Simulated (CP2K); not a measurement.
# CH5ClSi2 (SMILES Cl[SiH]1C[SiH2]1) at PM6

Aim: the vertical singlet–triplet gap of CH5ClSi2 at PM6, from 2 runs. 

The results are computed with CP2K 2026.2.

1 further run of the same task is left out (it didn't finish).

### 1 The system as given

The species is CH5ClSi2 (9 atoms), meant as a singlet with charge 0. SMILES: `Cl[SiH]1C[SiH2]1`. The coordinates come from a GFN2-xTB relaxation.

Bond lengths: Cl1–Si2 2.036 Å, Si2–C3 1.922 Å, Si2–Si4 2.286 Å, C3–Si4 1.932 Å, Si2–H5 1.457 Å, C3–H6 1.083 Å, C3–H7 1.083 Å, Si4–H8 1.461 Å, Si4–H9 1.460 Å. Some angles: Cl1–Si2–C3 114.9°, Cl1–Si2–Si4 121.1°, C3–Si2–Si4 53.8°, Si2–C3–Si4 72.8°, Si2–Si4–C3 53.4°, Cl1–Si2–H5 106.4°, C3–Si2–H5 118.1°, Si4–Si2–H5 130.6°, Si2–C3–H6 117.7°, Si2–C3–H7 118.3°.

### 2 Energy and gradient at PM6

Contents of molecule.xyz:

```xyz
9

Cl    -1.003400    -0.088660    -2.659230
Si    -0.608210     0.693750    -0.821290
C      0.991700     0.031390     0.013250
Si    -0.505950    -0.640280     1.032650
H     -0.772040     2.136760    -0.944040
H      1.642620     0.750890     0.493980
H      1.593170    -0.688780    -0.528140
H     -0.703180    -2.088030     1.026960
H     -0.634700    -0.107050     2.385860
```

Contents of job.inp:

```
&FORCE_EVAL
    METHOD QS
    &DFT
        CHARGE 0
        MULTIPLICITY 1
        &QS
            METHOD PM6
            EPS_DEFAULT 1.0E-10
            &SE
                &COULOMB
                    CUTOFF [angstrom] 50
                    RC_RANGE [angstrom] 0
                &END COULOMB
                &EXCHANGE
                    CUTOFF [angstrom] 50
                    RC_RANGE [angstrom] 0
                &END EXCHANGE
            &END SE
        &END QS
        &POISSON
            PERIODIC NONE
            POISSON_SOLVER ANALYTIC
        &END POISSON
        &SCF
            SCF_GUESS ATOMIC
            EPS_SCF 1.0E-06
            MAX_SCF 100
            &DIAGONALIZATION
                ALGORITHM STANDARD
            &END DIAGONALIZATION
            &MIXING
                METHOD DIRECT_P_MIXING
                ALPHA 0.4
            &END MIXING
        &END SCF
        &PRINT
            &MOMENTS
                PERIODIC F
                REFERENCE COM
                MAX_MOMENT 1
            &END MOMENTS
            &MO ON
                ENERGIES T
                OCCUPATION_NUMBERS T
                NDIGITS 6
                &EACH
                    QS_SCF 0
                &END EACH
                ADD_LAST NUMERIC
            &END MO
            &HIRSHFELD OFF
            &END HIRSHFELD
        &END PRINT
    &END DFT
    &SUBSYS
        &CELL
            ABC [angstrom] 12.6 14.2 15
            PERIODIC NONE
        &END CELL
        &TOPOLOGY
            COORD_FILE_NAME molecule.xyz
            COORD_FILE_FORMAT XYZ
            &CENTER_COORDINATES
            &END CENTER_COORDINATES
        &END TOPOLOGY
    &END SUBSYS
    &PRINT
        &FORCES ON
        &END FORCES
    &END PRINT
&END FORCE_EVAL
&GLOBAL
    PROJECT_NAME job
    RUN_TYPE ENERGY_FORCE
    PRINT_LEVEL MEDIUM
&END GLOBAL
```

The run is started by

```
OMP_NUM_THREADS=1 cp2k.psmp -i job.inp -o job.out
```

Standard output (excerpt; [...] marks lines left out):

```text
CP2K| version string:                                       CP2K version 2026.2
[...]
 GLOBAL| Method name                                                        CP2K
[...]
 GLOBAL| Run type                                                   ENERGY_FORCE
[...]
                             - Atoms:                                          9
[...]
                             - Spherical basis functions:                     36
[...]
 Number of electrons:                                                         24
[...]
     1 P_Mix/Diag. 0.40E+00    0.0     0.77313073       -17.0462762479 -1.70E+01
[...]
    19 DIIS/Diag.  0.12E-06    0.0     0.00000041       -21.7256173863 -3.56E-12
  *** SCF run converged in    19 steps ***
  Core-core repulsion energy [eV]:                           1106.90186945389223
  Core Hamiltonian energy [eV]:                              -920.00141473651138
  Two-electron integral energy [eV]:                        -1556.16913787128374
  Electronic energy [eV]:                                   -1698.08598367215313
  Total energy [eV]:                                         -591.18411421826113
  Atomic reference energy [eV]:                               590.56714914121721
  Heat of formation [kcal/mol]:                               -14.22755379702800
[...]
 SE_DIPOLE| Moment [Debye]         -0.10034975      -0.29695947      -1.65484542
 SE_DIPOLE| Derivative [a.u.]       0.00000000       0.00000000       0.00000000
 ENERGY| Total FORCE_EVAL ( QS ) energy [hartree]            -21.725617386263131
 FORCES| Atomic forces [hartree/bohr]
 FORCES|   Atom     x               y               z               |f|
 FORCES|      1 -3.78981338E-03 -3.81142585E-03 -1.18687590E-02   1.30290864E-02
 FORCES|      2  2.36732232E-02 -3.90521032E-02  5.66442843E-02   7.27603134E-02
 FORCES|      3 -4.14645879E-02  1.14260453E-03  2.92785977E-03   4.15835299E-02
 FORCES|      4  1.22052036E-02  4.16811396E-02 -5.70235657E-02   7.16796445E-02
 FORCES|      5 -1.14792104E-03  4.97223393E-03  1.62762200E-03   5.35630342E-03
 FORCES|      6  7.64691324E-03  4.32280825E-03  8.53864437E-04   8.82558994E-03
 FORCES|      7  6.60880787E-03 -2.87242802E-03 -3.12021202E-03   7.85257329E-03
 FORCES|      8 -2.06304943E-03 -7.43081944E-03  1.54511032E-03   7.86515203E-03
 FORCES|      9 -1.66877614E-03  1.04799024E-03  8.41379582E-03   8.64147310E-03
 FORCES| Sum    -2.77555756E-16  2.70616862E-16 -1.24900090E-16
 FORCES| Total atomic force                                       4.07272288E-16
[...]
```

It took 1.6 s on 1 thread of Intel Xeon Platinum 8259CL at 2.50GHz (Skylake/Cascade Lake), shared host; peak memory 0.19 GiB.

### 3 The triplet, same level

molecule.xyz is that of step 2.

Contents of gas.inp:

```
&GLOBAL
  PROJECT_NAME gas
  RUN_TYPE ENERGY_FORCE
  PRINT_LEVEL MEDIUM
&END GLOBAL

&FORCE_EVAL
  METHOD Quickstep
  &DFT
    CHARGE 0
    MULTIPLICITY 3
    UKS T
    &QS
      METHOD PM6
      EPS_DEFAULT 1.0E-10
      &SE
        &COULOMB
          CUTOFF [angstrom] 50
          RC_RANGE [angstrom] 0
        &END COULOMB
        &EXCHANGE
          CUTOFF [angstrom] 50
          RC_RANGE [angstrom] 0
        &END EXCHANGE
      &END SE
    &END QS
    &POISSON
      PERIODIC NONE
      POISSON_SOLVER ANALYTIC
    &END POISSON
    &SCF
      SCF_GUESS ATOMIC
      EPS_SCF 1.0E-06
      MAX_SCF 80
      ADDED_MOS 8
      &DIAGONALIZATION
        ALGORITHM STANDARD
      &END DIAGONALIZATION
      &MIXING
        METHOD DIRECT_P_MIXING
        ALPHA 0.4
      &END MIXING
    &END SCF
    &PRINT
      &MOMENTS
        PERIODIC F
        REFERENCE COM
        MAX_MOMENT 1
      &END MOMENTS
      &MO ON
        ENERGIES T
        OCCUPATION_NUMBERS T
        NDIGITS 6
        &EACH
          QS_SCF 0
        &END EACH
        ADD_LAST NUMERIC
      &END MO
      &HIRSHFELD OFF
      &END HIRSHFELD
    &END PRINT
  &END DFT
  &SUBSYS
    &CELL
      ABC [angstrom] 12.6 14.2 15
      PERIODIC NONE
    &END CELL
    &TOPOLOGY
      COORD_FILE_NAME molecule.xyz
      COORD_FILE_FORMAT XYZ
      &CENTER_COORDINATES
      &END CENTER_COORDINATES
    &END TOPOLOGY
  &END SUBSYS
  &PRINT
    &FORCES ON
    &END FORCES
  &END PRINT
&END FORCE_EVAL
```

The run is started by

```
OMP_NUM_THREADS=1 cp2k.psmp -i gas.inp > gas.out 2>&1
```

Standard output (excerpt; [...] marks lines left out):

```text
CP2K| version string:                                       CP2K version 2026.2
[...]
 GLOBAL| Method name                                                        CP2K
[...]
 GLOBAL| Run type                                                   ENERGY_FORCE
[...]
                             - Atoms:                                          9
[...]
                             - Spherical basis functions:                     36
[...]
 Number of electrons:                                                         13
[...]
     1 P_Mix/Diag. 0.40E+00    0.0     0.44772337       -17.0462762479 -1.70E+01
[...]
    33 DIIS/Diag.  0.18E-06    0.0     0.00000092       -21.6492496339 -9.99E-12
  *** SCF run converged in    33 steps ***
  Core-core repulsion energy [eV]:                           1106.90186945389223
  Core Hamiltonian energy [eV]:                              -918.00692985131650
  Two-electron integral energy [eV]:                        -1556.00196319542783
  Electronic energy [eV]:                                   -1696.00791144903042
  Total energy [eV]:                                         -589.10604199513818
  Atomic reference energy [eV]:                               590.56714914121721
  Heat of formation [kcal/mol]:                                33.69393389924836
[...]
 ENERGY| Total FORCE_EVAL ( QS ) energy [hartree]            -21.649249633929390
 FORCES| Atomic forces [hartree/bohr]
 FORCES|   Atom     x               y               z               |f|
 FORCES|      1 -4.60386921E-04 -1.73707172E-03  3.57932997E-04   1.83234558E-03
 FORCES|      2  1.65662989E-02 -2.13801627E-02 -1.32756295E-02   3.01296524E-02
 FORCES|      3 -4.89926002E-02 -3.58980265E-03  1.52335218E-02   5.14317192E-02
 FORCES|      4  2.47157196E-02  2.19266029E-02 -1.61639680E-02   3.67820143E-02
 FORCES|      5  5.84239985E-06  8.73829413E-03  1.12426436E-02   1.42392013E-02
 FORCES|      6  5.60966236E-03  4.93651051E-03  2.73206266E-03   7.95623115E-03
 FORCES|      7  3.97525145E-03 -2.89932691E-03 -6.11781659E-03   7.85088532E-03
 FORCES|      8 -2.69425362E-03 -7.38295612E-03 -2.51920303E-03   8.25308594E-03
 FORCES|      9  1.27446606E-03  1.38791258E-03  8.51045612E-03   8.71656059E-03
 FORCES| Sum     2.49800181E-16  4.47558657E-16  5.20417043E-17
 FORCES| Total atomic force                                       5.15186588E-16
[...]
```

It took 1.9 s on 1 thread of Intel Xeon Platinum 8259CL at 2.50GHz (Skylake/Cascade Lake), shared host; peak memory 0.19 GiB.

### 4 Results

At PM6:

| quantity | value |
| --- | --- |
| singlet: total energy | -21.72562 Eh |
| singlet: dipole moment | 1.68 D |
| singlet: HOMO energy | -7.96 eV |
| singlet: heat of formation at this unrelaxed shape | -14.2 kcal/mol |
| singlet: largest force on an atom | 3.741 eV/Å |
| triplet: total energy | -21.64925 Eh |
| triplet: dipole moment | 2.88 D |
| triplet: HOMO energy (highest over α and β) | -5.91 eV |
| triplet: LUMO energy (lowest over α and β) | -2.76 eV |
| triplet: heat of formation at this unrelaxed shape | 33.7 kcal/mol |
| triplet: largest force on an atom | 2.645 eV/Å |
| vertical energy of the triplet above the singlet | 2.078 eV |

At this shape the triplet lies 2.08 eV (201 kJ/mol) above the singlet. The largest force (singlet) is 3.74 eV/Å: the shape isn't a stationary point for this species at this level.
